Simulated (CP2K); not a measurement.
# Two attempts at C2H6GeSn (SMILES C=[C]1[GeH2][SnH2]1)

Wanted: the energy of C2H6GeSn, GFN0-xTB.

The results are computed with CP2K 2026.2.

3 further runs of the same task are left out: 2 that didn't finish, 1 set aside as unsound or not needed.

## (1) The structure to begin with

C2H6GeSn: 10 atoms, total charge 0, spin state singlet. SMILES: `C=[C]1[GeH2][SnH2]1`. Geometry: a rough force-field guess.

Bond lengths: C1–C2 1.264 Å, C2–Ge3 1.977 Å, Ge3–Sn4 2.337 Å, C1–H5 1.112 Å, C1–H6 1.151 Å, Ge3–H7 1.530 Å, Ge3–H8 1.579 Å, Sn4–H9 1.819 Å, Sn4–H10 1.684 Å. Some angles: C1–C2–Ge3 146.4°, C2–Ge3–Sn4 64.9°, C2–C1–H5 124.0°, C2–C1–H6 121.3°, C2–Ge3–H7 113.7°, C2–Ge3–H8 112.3°, Sn4–Ge3–H7 116.5°, Sn4–Ge3–H8 112.5°, Ge3–Sn4–H9 115.4°, Ge3–Sn4–H10 119.7°.

## (2) The input as first written

File molecule.inp:

```
&GLOBAL
  PROJECT_NAME molecule
  RUN_TYPE ENERGY
  PRINT_LEVEL MEDIUM
&END

&FORCE_EVAL
  METHOD QS
  &DFT
    CHARGE -4
    MULTIPLICITY 1
    # Quickstep
    &QS
      METHOD XTB
      EPS_DEFAULT 1.0E-10
      &XTB
        GFN_TYPE 0
        CHECK_ATOMIC_CHARGES F
      &END
    &END
    # isolated system
    &POISSON
      PERIODIC NONE
      POISSON_SOLVER ANALYTIC
    &END
    # SCF settings
    &SCF
      SCF_GUESS ATOMIC
      EPS_SCF 1.0E-06
      MAX_SCF 90
      ADDED_MOS 2
      &DIAGONALIZATION
        ALGORITHM STANDARD
      &END
      &MIXING
        METHOD DIRECT_P_MIXING
        ALPHA 0.4
      &END
      &SMEAR ON
        METHOD FERMI_DIRAC
        ELECTRONIC_TEMPERATURE [K] 300
      &END
    &END
    &PRINT
      &MOMENTS
        PERIODIC F
        REFERENCE COM
        MAX_MOMENT 1
      &END
      &MO ON
        ENERGIES T
        OCCUPATION_NUMBERS T
        NDIGITS 6
        &EACH
          QS_SCF 0
        &END
        ADD_LAST NUMERIC
      &END
      &HIRSHFELD OFF
      &END
    &END
  &END
  # structure
  &SUBSYS
    &CELL
      ABC [angstrom] 20.7 20.4 20.4
      PERIODIC NONE
    &END
    &COORD
      C     -1.510800     0.775100    -0.918600
      C     -0.535000     0.227900    -0.330700
      Ge     0.504200    -1.432100    -0.060300
      Sn     1.308200     0.436800     1.088900
      H     -2.190800     0.244500    -1.619900
      H     -1.764000     1.884900    -0.749500
      H     -0.225600    -2.485600     0.774800
      H      1.388400    -1.796700    -1.316900
      H      0.640800     0.670300     2.764500
      H      2.467700     1.423800     0.370600
    &END
    &TOPOLOGY
      &CENTER_COORDINATES
      &END
    &END
  &END
&END
```

Run with:

```sh
$ OMP_NUM_THREADS=1 cp2k.psmp molecule.inp > molecule.out
```

Output:

```text
CP2K| version string:                                       CP2K version 2026.2
[...]
 GLOBAL| Method name                                                        CP2K
[...]
 GLOBAL| Run type                                                         ENERGY
[...]
                             - Atoms:                                         10
[...]
                             - Spherical basis functions:                     38
[...]
 Number of electrons:                                                         26
[...]
  Fermi energy:                                                -0.23841003089774
[...]
 TB_DIPOLE| Moment [Debye]         10.85064398      -8.44546427       4.47835306
 TB_DIPOLE| Derivative [a.u.]       0.00000000       0.00000000       0.00000000
[...]
 ENERGY| Total FORCE_EVAL ( QS ) energy [hartree]            -15.988587805580046
[...]
```

Wall time 0.93 s (1 thread of Intel Xeon 6975P-C (Granite Rapids), shared host); peak memory 0.19 GiB.

## (3) What went wrong

The run finished; that doesn't make the result usable.

Cause: the charge typed isn't that of the species meant. To mend it: charge 0 in place of -4.

## (4) Try two

File calc.inp:

```
&FORCE_EVAL
    METHOD QUICKSTEP
    &DFT
        CHARGE 0
        MULTIPLICITY 1
        &QS
            METHOD XTB
            EPS_DEFAULT 1.0E-10
            &XTB
                GFN_TYPE 0
                CHECK_ATOMIC_CHARGES F
            &END XTB
        &END QS
        &POISSON
            PERIODIC NONE
            POISSON_SOLVER ANALYTIC
        &END POISSON
        &SCF
            SCF_GUESS ATOMIC
            EPS_SCF 1.0E-06
            MAX_SCF 68
            ADDED_MOS 2
            &DIAGONALIZATION
                ALGORITHM STANDARD
            &END DIAGONALIZATION
            &MIXING
                METHOD PULAY_MIXING
                ALPHA 0.8
            &END MIXING
            &SMEAR ON
                METHOD FERMI_DIRAC
                ELECTRONIC_TEMPERATURE [K] 300
            &END SMEAR
        &END SCF
        &PRINT
            &MOMENTS
                PERIODIC F
                REFERENCE COM
                MAX_MOMENT 1
            &END MOMENTS
            &MO ON
                ENERGIES T
                OCCUPATION_NUMBERS T
                NDIGITS 6
                &EACH
                    QS_SCF 0
                &END EACH
                ADD_LAST NUMERIC
            &END MO
            &HIRSHFELD OFF
            &END HIRSHFELD
        &END PRINT
    &END DFT
    &SUBSYS
        &CELL
            ABC [angstrom] 20.7 20.4 20.4
            PERIODIC NONE
        &END CELL
        &COORD
            C     -1.510800     0.775100    -0.918600
            C     -0.535000     0.227900    -0.330700
            Ge     0.504200    -1.432100    -0.060300
            Sn     1.308200     0.436800     1.088900
            H     -2.190800     0.244500    -1.619900
            H     -1.764000     1.884900    -0.749500
            H     -0.225600    -2.485600     0.774800
            H      1.388400    -1.796700    -1.316900
            H      0.640800     0.670300     2.764500
            H      2.467700     1.423800     0.370600
        &END COORD
        &TOPOLOGY
            &CENTER_COORDINATES
            &END CENTER_COORDINATES
        &END TOPOLOGY
    &END SUBSYS
&END FORCE_EVAL

&GLOBAL
    PROJECT calc
    RUN_TYPE ENERGY
    PRINT_LEVEL MEDIUM
&END GLOBAL
```

Run with:

```sh
$ OMP_NUM_THREADS=1 cp2k.psmp -i calc.inp > calc.out 2>&1
```

Output:

```text
CP2K| version string:                                       CP2K version 2026.2
[...]
 GLOBAL| Method name                                                        CP2K
[...]
 GLOBAL| Run type                                                         ENERGY
[...]
                             - Atoms:                                         10
[...]
                             - Spherical basis functions:                     38
[...]
 Number of electrons:                                                         22
[...]
  Fermi energy:                                                -0.30190816848915
[...]
 TB_DIPOLE| Moment [Debye]          1.93078619      -2.39412426       0.28066732
 TB_DIPOLE| Derivative [a.u.]       0.00000000       0.00000000       0.00000000
[...]
 ENERGY| Total FORCE_EVAL ( QS ) energy [hartree]            -11.907391366825644
[...]
```

It took 0.99 s on 1 thread of Intel Xeon 6975P-C (Granite Rapids), shared host; peak memory 0.18 GiB.

## (5) Results

Level: GFN0-xTB.

| quantity | value |
| --- | --- |
| total energy | -11.90739 Eh |
| dipole moment (from atomic charges alone) | 3.09 D |
| HOMO energy | -10.78 eV |
| LUMO energy | -7.32 eV |
| HOMO–LUMO gap | 3.46 eV |
| dispersion energy | -8.22 kJ/mol |

The dipole comes from point charges on the atoms alone, without atomic dipoles, so it is partial.
